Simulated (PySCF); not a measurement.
# SiHF₃: core binding energies at several levels of theory

How much do the core binding energies of SiHF₃ (`F[SiH](F)F`) depend on the level of theory, and what does each level cost?

The runs use PySCF 2.14.0, with density-fitted response routines of our own; the level of theory stands in each step. All values are computed, except where a source is named. Atoms count from 0, in the outputs and in this text.

**1. The molecule as given**

5 atoms, charge 0, multiplicity 1; geometry from: GFN2-xTB. The atoms were then displaced at random by about 0.01 Å, so the start is not that level's minimum.

Bonds of the start (Å): F0–Si1 1.55, Si1–F2 1.59, Si1–F3 1.62, Si1–H4 1.42.

**2. Relaxing the molecule at PBE0-D3(BJ)/def2-SVP**

The job: settings as JSON, then the geometry in Å.

```
{"job": {"xc": "PBE0", "basis": "def2-SVP", "d3": "d3bj", "grid": 1, "shake": 0.01, "kind": "geom"}, "charge": 0, "multiplicity": 1}
F     -0.424710     1.322090    -0.615810
Si    -0.015700    -0.002520     0.082800
F     -0.840470    -1.139470    -0.660260
F      1.531620    -0.221060    -0.332030
H     -0.217170     0.006980     1.487410
```

The run is started by

```
OMP_NUM_THREADS=1 python probes_run.py task.json out
```

This one command runs all jobs of the session in turn.

Log:

```text
step   0  E = -589.06365935  max force = 0.037880
step   1  E = -589.06544154  max force = 0.018510
step   2  E = -589.06767300  max force = 0.001934
step   3  E = -589.06773593  max force = 0.000568
step   4  E = -589.06775264  max force = 0.000261
step   5  E = -589.06776713  max force = 0.000533
step   6  E = -589.06780488  max force = 0.001244
step   7  E = -589.06782786  max force = 0.001124
step   8  E = -589.06785692  max force = 0.000198
step   9  E = -589.06785987  max force = 0.000088
optimisation converged
```

Run time: 10 s. Hardware: 1 thread of Arm Neoverse V2, shared host; peak memory 0.3 GiB.

The steps of the relaxation:

```
step  energy from step 0 (eV)  largest force component (eV/Å)
   0                   0.0000                          1.9479
   1                  -0.0485                          0.9518
   2                  -0.1092                          0.0995
   3                  -0.1109                          0.0292
   4                  -0.1114                          0.0134
   5                  -0.1118                          0.0274
   6                  -0.1128                          0.0640
   7                  -0.1134                          0.0578
   8                  -0.1142                          0.0102
   9                  -0.1143                          0.0045
```

Distances of close pairs at the start and the end, largest changes first:

```
  bond  before (Å)  after (Å)  change (Å)
Si1–H4       1.419      1.466      +0.047
F0–Si1       1.552      1.599      +0.046
Si1–F3       1.617      1.599      -0.018
Si1–F2       1.589      1.599      +0.010
```

The next job starts from the end point, and lists it.

```csv
at the end point,value
point group (found at 0.08 Å tolerance),C3v
"rotational constants (GHz, main isotopes)","6.922, 6.910, 3.975"
dipole moment (D),1.49
```

**3. Core holes by ΔSCF: SCAN, X2C**

The job: settings as JSON, then the geometry in Å.

```
{"job": {"kind": "xps"}, "charge": 0, "multiplicity": 1}
F     -0.131182     1.414772    -0.502896
Si     0.179740    -0.027689     0.112549
F     -0.653304    -1.110981    -0.717306
F      1.734744    -0.329817    -0.102254
H     -0.169754    -0.075885     1.535441
```

Method: delta-SCF UKS SCAN, pcX-2 on the ionised atom, pcseg-1 elsewhere, spin-free X2C.

Log:

```text
ground state, core basis on atom 0 (F), 96 functions
  cycle   1  E = -590.42502941  |g| = 8.69e-01
  cycle   2  E = -590.16464219  |g| = 1.59e+00
  cycle   3  E = -590.53990020  |g| = 4.99e-02
  cycle   4  E = -590.54000906  |g| = 4.90e-02
  cycle   5  E = -590.54033360  |g| = 7.44e-03
  cycle   6  E = -590.54034523  |g| = 1.91e-03
  cycle   7  E = -590.54034836  |g| = 2.79e-04
  E(ground) = -590.55977064 Eh
hole in F 1s of atom 0
  cycle   1  E = -564.16063730  |g| = 2.58e+00
  cycle   2  E = -564.17477467  |g| = 2.09e+00
  cycle   3  E = -565.00415115  |g| = 3.51e-01
  cycle   4  E = -565.00285185  |g| = 3.27e-01
  cycle   5  E = -565.03710808  |g| = 2.51e-02
  cycle   6  E = -565.03731715  |g| = 4.81e-03
  cycle   7  E = -565.03732514  |g| = 1.02e-03
  cycle   8  E = -565.03732487  |g| = 1.02e-03
  cycle   9  E = -565.03732495  |g| = 2.51e-04
  E(ion) = -565.06363416 Eh   <S^2> = 0.7565   hole on atom = 1.000   binding energy = 693.785 eV
ground state, core basis on atom 1 (Si), 107 functions
  cycle   1  E = -590.61706070  |g| = 3.15e-01
  cycle   2  E = -590.61366554  |g| = 2.01e-01
  cycle   3  E = -590.61587749  |g| = 1.56e-01
  cycle   4  E = -590.61958342  |g| = 1.74e-02
  cycle   5  E = -590.61961888  |g| = 4.93e-03
  cycle   6  E = -590.61962335  |g| = 4.83e-04
  E(ground) = -590.59383303 Eh
hole in Si 1s of atom 1
  cycle   1  E = -521.57529112  |g| = 4.35e+00
  cycle   2  E = -521.78005369  |g| = 2.15e+00
  cycle   3  E = -522.08619501  |g| = 1.18e+00
  cycle   4  E = -522.55270792  |g| = 3.18e-01
  cycle   5  E = -522.58045452  |g| = 5.23e-02
  cycle   6  E = -522.58151836  |g| = 1.24e-02
  cycle   7  E = -522.58156180  |g| = 6.21e-03
  cycle   8  E = -522.58157239  |g| = 3.24e-03
  cycle   9  E = -522.58157605  |g| = 3.68e-04
  E(ion) = -522.56734609 Eh   <S^2> = 0.7520   hole on atom = 1.000   binding energy = 1851.095 eV
hole in Si 2p of atom 1
  cycle   1  E = -586.24664728  |g| = 1.23e+00
  cycle   2  E = -586.17347711  |g| = 1.13e+00
  cycle   3  E = -586.43729895  |g| = 5.32e-01
  cycle   4  E = -586.52854121  |g| = 6.93e-02
  cycle   5  E = -586.52977880  |g| = 1.84e-02
  cycle   6  E = -586.52991215  |g| = 4.35e-03
  cycle   7  E = -586.52991055  |g| = 5.02e-03
  cycle   8  E = -586.52991888  |g| = 4.12e-04
  E(ion) = -586.51772849 Eh   <S^2> = 0.7515   hole on atom = 1.003   binding energy = 110.916 eV
  2p3/2 = 110.754 eV   2p1/2 = 111.382 eV
```

Run time: 5.1 s. Hardware: 1 thread of Arm Neoverse V2, shared host; peak memory 0.32 GiB.

The holes in one table. −ε is the ground-state orbital energy:

| hole | stands for | environment | ΔSCF (eV; 2p as the shell's mean) | −ε (eV) | ⟨S²⟩ |
| --- | --- | --- | --- | --- | --- |
| F1s on F0 | F0, F2, F3 | fluorine bonded to Si | 693.79 | 667.4 | 0.757 |
| Si1s on Si1 | Si1 | silicon bonded to 3 F, H | 1851.09 | 1796.6 | 0.752 |
| Si2p on Si1 | Si1 | silicon bonded to 3 F, H | 110.96 | 99.1 | 0.752 |

Each hole run stands for the others of its class of like atoms.

With the spin-orbit splitting: Si1 2p3/2 110.75, 2p1/2 111.38 eV. The table gives each 2p level as the mean over the whole 2p shell (two parts 2p3/2, one part 2p1/2), which differs a little from the single hole in the log.

**4. X-ray photoelectron lines: B3LYP, X2C**

Same as in step 3 but for these lines:

```diff
@@ -1,2 +1,2 @@
-{"job": {"kind": "xps"}, "charge": 0, "multiplicity": 1}
+{"job": {"kind": "xps", "xc": "B3LYP"}, "charge": 0, "multiplicity": 1}
 F     -0.131182     1.414772    -0.502896
```

With the program's defaults for keys left out, this is: delta-SCF UKS B3LYP, pcX-2 on the ionised atom, pcseg-1 elsewhere, spin-free X2C.

Log:

```text
ground state, core basis on atom 0 (F), 96 functions
  cycle   1  E = -590.50878932  |g| = 8.53e-01
  cycle   2  E = -590.32715943  |g| = 1.41e+00
  cycle   3  E = -590.62647556  |g| = 4.17e-02
  cycle   4  E = -590.62663565  |g| = 3.30e-02
  cycle   5  E = -590.62678699  |g| = 6.52e-03
  cycle   6  E = -590.62679229  |g| = 5.15e-04
  cycle   7  E = -590.62679211  |g| = 7.15e-05
  E(ground) = -590.62751993 Eh
hole in F 1s of atom 0
  cycle   1  E = -564.25747977  |g| = 2.60e+00
  cycle   2  E = -564.34546764  |g| = 2.06e+00
  cycle   3  E = -565.12288199  |g| = 2.76e-01
  cycle   4  E = -565.12630410  |g| = 2.18e-01
  cycle   5  E = -565.14142907  |g| = 1.12e-02
  cycle   6  E = -565.14147252  |g| = 1.53e-03
  cycle   7  E = -565.14147419  |g| = 3.36e-04
  E(ion) = -565.14215992 Eh   <S^2> = 0.7544   hole on atom = 1.000   binding energy = 693.492 eV
ground state, core basis on atom 1 (Si), 107 functions
  cycle   1  E = -590.66967098  |g| = 1.90e-01
  cycle   2  E = -590.66895272  |g| = 1.26e-01
  cycle   3  E = -590.67045105  |g| = 7.00e-02
  cycle   4  E = -590.67119644  |g| = 1.08e-02
  cycle   5  E = -590.67120872  |g| = 1.95e-03
  cycle   6  E = -590.67121168  |g| = 1.82e-04
  E(ground) = -590.67119422 Eh
hole in Si 1s of atom 1
  cycle   1  E = -521.66738726  |g| = 4.38e+00
  cycle   2  E = -522.03669372  |g| = 2.01e+00
  cycle   3  E = -522.38284922  |g| = 9.49e-01
  cycle   4  E = -522.66502324  |g| = 2.97e-01
  cycle   5  E = -522.69126300  |g| = 3.41e-02
  cycle   6  E = -522.69176987  |g| = 3.41e-03
  cycle   7  E = -522.69177282  |g| = 4.42e-04
  E(ion) = -522.69174821 Eh   <S^2> = 0.7515   hole on atom = 1.000   binding energy = 1849.815 eV
hole in Si 2p of atom 1
  cycle   1  E = -586.30760367  |g| = 1.23e+00
  cycle   2  E = -586.32275385  |g| = 1.02e+00
  cycle   3  E = -586.53829840  |g| = 4.14e-01
  cycle   4  E = -586.59301034  |g| = 4.96e-02
  cycle   5  E = -586.59370844  |g| = 1.14e-02
  cycle   6  E = -586.59376621  |g| = 6.24e-04
  cycle   7  E = -586.59376611  |g| = 3.22e-04
  E(ion) = -586.59374084 Eh   <S^2> = 0.7517   hole on atom = 1.003   binding energy = 110.953 eV
  2p3/2 = 110.798 eV   2p1/2 = 111.422 eV
```

Run time: 5.4 s. Hardware: 1 thread of Arm Neoverse V2, shared host; peak memory 0.38 GiB.

Binding energies by hole, beside the orbital energy of the ground state; the difference holds orbital relaxation and, for a density functional, its self-interaction error:

```csv
hole,stands for,environment,ΔSCF (eV; 2p as the shell's mean),−ε (eV),⟨S²⟩
F1s on F0,"F0, F2, F3",fluorine bonded to Si,693.49,672.8,0.754
Si1s on Si1,Si1,"silicon bonded to 3 F, H",1849.81,1806.1,0.751
Si2p on Si1,Si1,"silicon bonded to 3 F, H",111.01,101.7,0.752
```

Each hole run stands for the others of its class of like atoms.

With the spin-orbit splitting: Si1 2p3/2 110.80, 2p1/2 111.42 eV. The table gives each 2p level as the mean over the whole 2p shell (two parts 2p3/2, one part 2p1/2), which differs a little from the single hole in the log.

**5. Core-electron binding energies: PBE0, X2C**

Same as in step 4 but for these lines:

```diff
@@ -1,2 +1,2 @@
-{"job": {"kind": "xps", "xc": "B3LYP"}, "charge": 0, "multiplicity": 1}
+{"job": {"kind": "xps", "xc": "PBE0"}, "charge": 0, "multiplicity": 1}
 F     -0.131182     1.414772    -0.502896
```

With the program's defaults for keys left out, this is: delta-SCF UKS PBE0, pcX-2 on the ionised atom, pcseg-1 elsewhere, spin-free X2C.

Log:

```text
ground state, core basis on atom 0 (F), 96 functions
  cycle   1  E = -590.08901872  |g| = 7.85e-01
  cycle   2  E = -589.97622265  |g| = 1.19e+00
  cycle   3  E = -590.19069454  |g| = 3.54e-02
  cycle   4  E = -590.19083084  |g| = 2.35e-02
  cycle   5  E = -590.19090681  |g| = 6.24e-03
  cycle   6  E = -590.19091288  |g| = 3.02e-04
  E(ground) = -590.19150031 Eh
hole in F 1s of atom 0
  cycle   1  E = -563.84029655  |g| = 2.60e+00
  cycle   2  E = -564.01675278  |g| = 1.95e+00
  cycle   3  E = -564.71385249  |g| = 2.45e-01
  cycle   4  E = -564.71820281  |g| = 1.78e-01
  cycle   5  E = -564.72832195  |g| = 9.83e-03
  cycle   6  E = -564.72835587  |g| = 1.35e-03
  cycle   7  E = -564.72835663  |g| = 3.46e-04
  E(ion) = -564.72890691 Eh   <S^2> = 0.7550   hole on atom = 1.000   binding energy = 692.872 eV
ground state, core basis on atom 1 (Si), 107 functions
  cycle   1  E = -590.23355728  |g| = 2.32e-01
  cycle   2  E = -590.23268786  |g| = 1.31e-01
  cycle   3  E = -590.23412737  |g| = 8.54e-02
  cycle   4  E = -590.23525468  |g| = 8.62e-03
  cycle   5  E = -590.23526424  |g| = 1.80e-03
  cycle   6  E = -590.23526566  |g| = 1.39e-04
  E(ground) = -590.23512759 Eh
hole in Si 1s of atom 1
  cycle   1  E = -521.26268426  |g| = 4.38e+00
  cycle   2  E = -521.73474053  |g| = 1.88e+00
  cycle   3  E = -522.04748471  |g| = 8.39e-01
  cycle   4  E = -522.26773763  |g| = 2.57e-01
  cycle   5  E = -522.28770433  |g| = 2.62e-02
  cycle   6  E = -522.28799495  |g| = 2.64e-03
  cycle   7  E = -522.28799787  |g| = 3.30e-04
  E(ion) = -522.28786248 Eh   <S^2> = 0.7515   hole on atom = 1.000   binding energy = 1848.939 eV
hole in Si 2p of atom 1
  cycle   1  E = -585.88482282  |g| = 1.22e+00
  cycle   2  E = -585.94231064  |g| = 9.37e-01
  cycle   3  E = -586.12585329  |g| = 3.72e-01
  cycle   4  E = -586.17021578  |g| = 4.33e-02
  cycle   5  E = -586.17075620  |g| = 9.46e-03
  cycle   6  E = -586.17079592  |g| = 6.31e-04
  cycle   7  E = -586.17079723  |g| = 2.90e-04
  E(ion) = -586.17065857 Eh   <S^2> = 0.7521   hole on atom = 1.003   binding energy = 110.600 eV
  2p3/2 = 110.446 eV   2p1/2 = 111.068 eV
```

Wall time 5.2 s (1 thread of Arm Neoverse V2, shared host); peak memory 0.38 GiB.

Binding energies by hole, beside the orbital energy of the ground state; the difference holds orbital relaxation and, for a density functional, its self-interaction error:

```csv
hole,stands for,environment,ΔSCF (eV; 2p as the shell's mean),−ε (eV),⟨S²⟩
F1s on F0,"F0, F2, F3",fluorine bonded to Si,692.87,675.2,0.755
Si1s on Si1,Si1,"silicon bonded to 3 F, H",1848.94,1809.8,0.752
Si2p on Si1,Si1,"silicon bonded to 3 F, H",110.65,102.4,0.752
```

Each hole run stands for the others of its class of like atoms.

With the spin-orbit splitting: Si1 2p3/2 110.45, 2p1/2 111.07 eV. The table gives each 2p level as the mean over the whole 2p shell (two parts 2p3/2, one part 2p1/2), which differs a little from the single hole in the log.

**6. Core holes by ΔSCF: PBE, X2C**

Same as in step 5 but for these lines:

```diff
@@ -1,2 +1,2 @@
-{"job": {"kind": "xps", "xc": "PBE0"}, "charge": 0, "multiplicity": 1}
+{"job": {"kind": "xps", "xc": "PBE"}, "charge": 0, "multiplicity": 1}
 F     -0.131182     1.414772    -0.502896
```

With the program's defaults for keys left out, this is: delta-SCF UKS PBE, pcX-2 on the ionised atom, pcseg-1 elsewhere, spin-free X2C.

Log:

```text
ground state, core basis on atom 0 (F), 96 functions
  cycle   1  E = -590.05657866  |g| = 8.45e-01
  cycle   2  E = -589.68994811  |g| = 1.76e+00
  cycle   3  E = -590.17147485  |g| = 6.31e-02
  cycle   4  E = -590.17161409  |g| = 6.76e-02
  cycle   5  E = -590.17227749  |g| = 8.98e-03
  cycle   6  E = -590.17229860  |g| = 1.84e-03
  cycle   7  E = -590.17229707  |g| = 1.95e-04
  E(ground) = -590.17308173 Eh
hole in F 1s of atom 0
  cycle   1  E = -563.82952421  |g| = 2.61e+00
  cycle   2  E = -563.63127103  |g| = 2.33e+00
  cycle   3  E = -564.66368313  |g| = 4.47e-01
  cycle   4  E = -564.64842864  |g| = 4.72e-01
  cycle   5  E = -564.72180525  |g| = 2.78e-02
  cycle   6  E = -564.72211576  |g| = 5.68e-03
  cycle   7  E = -564.72213589  |g| = 1.24e-03
  cycle   8  E = -564.72213645  |g| = 6.29e-04
  cycle   9  E = -564.72213688  |g| = 1.98e-04
  E(ion) = -564.72285341 Eh   <S^2> = 0.7540   hole on atom = 1.000   binding energy = 692.536 eV
ground state, core basis on atom 1 (Si), 107 functions
  cycle   1  E = -590.21433388  |g| = 2.88e-01
  cycle   2  E = -590.21170277  |g| = 1.73e-01
  cycle   3  E = -590.21208987  |g| = 1.62e-01
  cycle   4  E = -590.21619546  |g| = 2.17e-02
  cycle   5  E = -590.21625718  |g| = 6.12e-03
  cycle   6  E = -590.21626225  |g| = 6.07e-04
  cycle   7  E = -590.21626235  |g| = 9.73e-05
  E(ground) = -590.21610625 Eh
hole in Si 1s of atom 1
  cycle   1  E = -521.28579949  |g| = 4.41e+00
  cycle   2  E = -521.23482369  |g| = 2.42e+00
  cycle   3  E = -521.60551452  |g| = 1.40e+00
  cycle   4  E = -522.27075026  |g| = 4.13e-01
  cycle   5  E = -522.31954565  |g| = 7.98e-02
  cycle   6  E = -522.32249945  |g| = 1.22e-02
  cycle   7  E = -522.32255890  |g| = 1.73e-03
  cycle   8  E = -522.32255910  |g| = 1.40e-03
  cycle   9  E = -522.32255924  |g| = 4.17e-04
  E(ion) = -522.32240348 Eh   <S^2> = 0.7512   hole on atom = 1.000   binding energy = 1847.482 eV
hole in Si 2p of atom 1
  cycle   1  E = -585.88322804  |g| = 1.23e+00
  cycle   2  E = -585.68756144  |g| = 1.31e+00
  cycle   3  E = -586.04874619  |g| = 6.11e-01
  cycle   4  E = -586.17193288  |g| = 7.75e-02
  cycle   5  E = -586.17366067  |g| = 2.32e-02
  cycle   6  E = -586.17391197  |g| = 2.66e-03
  cycle   7  E = -586.17391600  |g| = 6.99e-04
  cycle   8  E = -586.17391594  |g| = 5.99e-04
  cycle   9  E = -586.17391569  |g| = 4.77e-05
  E(ion) = -586.17375425 Eh   <S^2> = 0.7514   hole on atom = 1.002   binding energy = 109.998 eV
  2p3/2 = 109.847 eV   2p1/2 = 110.477 eV
```

Wall time 3.4 s (1 thread of Arm Neoverse V2, shared host); peak memory 0.38 GiB.

The holes in one table. −ε is the ground-state orbital energy:

```csv
hole,stands for,environment,ΔSCF (eV; 2p as the shell's mean),−ε (eV),⟨S²⟩
F1s on F0,"F0, F2, F3",fluorine bonded to Si,692.54,661.2,0.754
Si1s on Si1,Si1,"silicon bonded to 3 F, H",1847.48,1786.4,0.751
Si2p on Si1,Si1,"silicon bonded to 3 F, H",110.06,96.7,0.751
```

Each hole run stands for the others of its class of like atoms.

With the spin-orbit splitting: Si1 2p3/2 109.85, 2p1/2 110.48 eV. The table gives each 2p level as the mean over the whole 2p shell (two parts 2p3/2, one part 2p1/2), which differs a little from the single hole in the log.

**7. X-ray photoelectron lines: HF, X2C**

Same as in step 6 but for these lines:

```diff
@@ -1,2 +1,2 @@
-{"job": {"kind": "xps", "xc": "PBE"}, "charge": 0, "multiplicity": 1}
+{"job": {"kind": "xps", "xc": "HF"}, "charge": 0, "multiplicity": 1}
 F     -0.131182     1.414772    -0.502896
```

Method: delta-SCF UKS HF, pcX-2 on the ionised atom, pcseg-1 elsewhere, spin-free X2C.

Log:

```text
ground state, core basis on atom 0 (F), 96 functions
  cycle   1  E = -588.69535995  |g| = 7.04e-01
  cycle   2  E = -588.76511544  |g| = 4.15e-01
  cycle   3  E = -588.79015664  |g| = 4.18e-02
  cycle   4  E = -588.79062464  |g| = 8.46e-03
  cycle   5  E = -588.79065294  |g| = 1.56e-03
  cycle   6  E = -588.79065409  |g| = 6.03e-04
  cycle   7  E = -588.79065420  |g| = 2.26e-04
  E(ground) = -588.79065420 Eh
hole in F 1s of atom 0
  cycle   1  E = -562.44399081  |g| = 2.56e+00
  cycle   2  E = -563.10830315  |g| = 1.14e+00
  cycle   3  E = -563.31636230  |g| = 7.73e-02
  cycle   4  E = -563.31773570  |g| = 1.91e-02
  cycle   5  E = -563.31790037  |g| = 1.05e-02
  cycle   6  E = -563.31795796  |g| = 2.98e-03
  cycle   7  E = -563.31796420  |g| = 4.93e-04
  E(ion) = -563.31796420 Eh   <S^2> = 0.7605   hole on atom = 1.000   binding energy = 693.147 eV
ground state, core basis on atom 1 (Si), 107 functions
  cycle   1  E = -588.83447906  |g| = 1.06e-01
  cycle   2  E = -588.83548014  |g| = 4.46e-02
  cycle   3  E = -588.83575223  |g| = 1.12e-02
  cycle   4  E = -588.83577468  |g| = 1.27e-03
  cycle   5  E = -588.83577528  |g| = 4.07e-04
  E(ground) = -588.83577528 Eh
hole in Si 1s of atom 1
  cycle   1  E = -519.75997908  |g| = 4.31e+00
  cycle   2  E = -520.66014977  |g| = 9.84e-01
  cycle   3  E = -520.74389986  |g| = 1.63e-01
  cycle   4  E = -520.75058796  |g| = 6.56e-02
  cycle   5  E = -520.75198825  |g| = 7.15e-03
  cycle   6  E = -520.75204431  |g| = 2.45e-03
  cycle   7  E = -520.75205369  |g| = 9.76e-04
  cycle   8  E = -520.75205533  |g| = 3.96e-04
  E(ion) = -520.75205533 Eh   <S^2> = 0.7533   hole on atom = 1.000   binding energy = 1852.652 eV
hole in Si 2p of atom 1
  cycle   1  E = -584.48428393  |g| = 1.20e+00
  cycle   2  E = -584.72889298  |g| = 4.00e-01
  cycle   3  E = -584.75502348  |g| = 8.44e-02
  cycle   4  E = -584.75718386  |g| = 2.54e-02
  cycle   5  E = -584.75750612  |g| = 6.48e-03
  cycle   6  E = -584.75756723  |g| = 2.59e-03
  cycle   7  E = -584.75757979  |g| = 1.04e-03
  cycle   8  E = -584.75758212  |g| = 3.39e-04
  E(ion) = -584.75758212 Eh   <S^2> = 0.7567   hole on atom = 1.003   binding energy = 110.973 eV
  2p3/2 = 110.803 eV   2p1/2 = 111.401 eV
```

Wall time 3.2 s (1 thread of Arm Neoverse V2, shared host); peak memory 0.38 GiB.

Binding energies by hole, beside the orbital energy of the ground state; the difference holds orbital relaxation and, for a density functional, its self-interaction error:

```csv
hole,stands for,environment,ΔSCF (eV; 2p as the shell's mean),−ε (eV),⟨S²⟩
F1s on F0,"F0, F2, F3",fluorine bonded to Si,693.15,716.9,0.761
Si1s on Si1,Si1,"silicon bonded to 3 F, H",1852.65,1879.6,0.753
Si2p on Si1,Si1,"silicon bonded to 3 F, H",111.00,118.4,0.757
```

Each hole run stands for the others of its class of like atoms.

With the spin-orbit splitting: Si1 2p3/2 110.80, 2p1/2 111.40 eV. The table gives each 2p level as the mean over the whole 2p shell (two parts 2p3/2, one part 2p1/2), which differs a little from the single hole in the log.

[end of part 1 of 2]
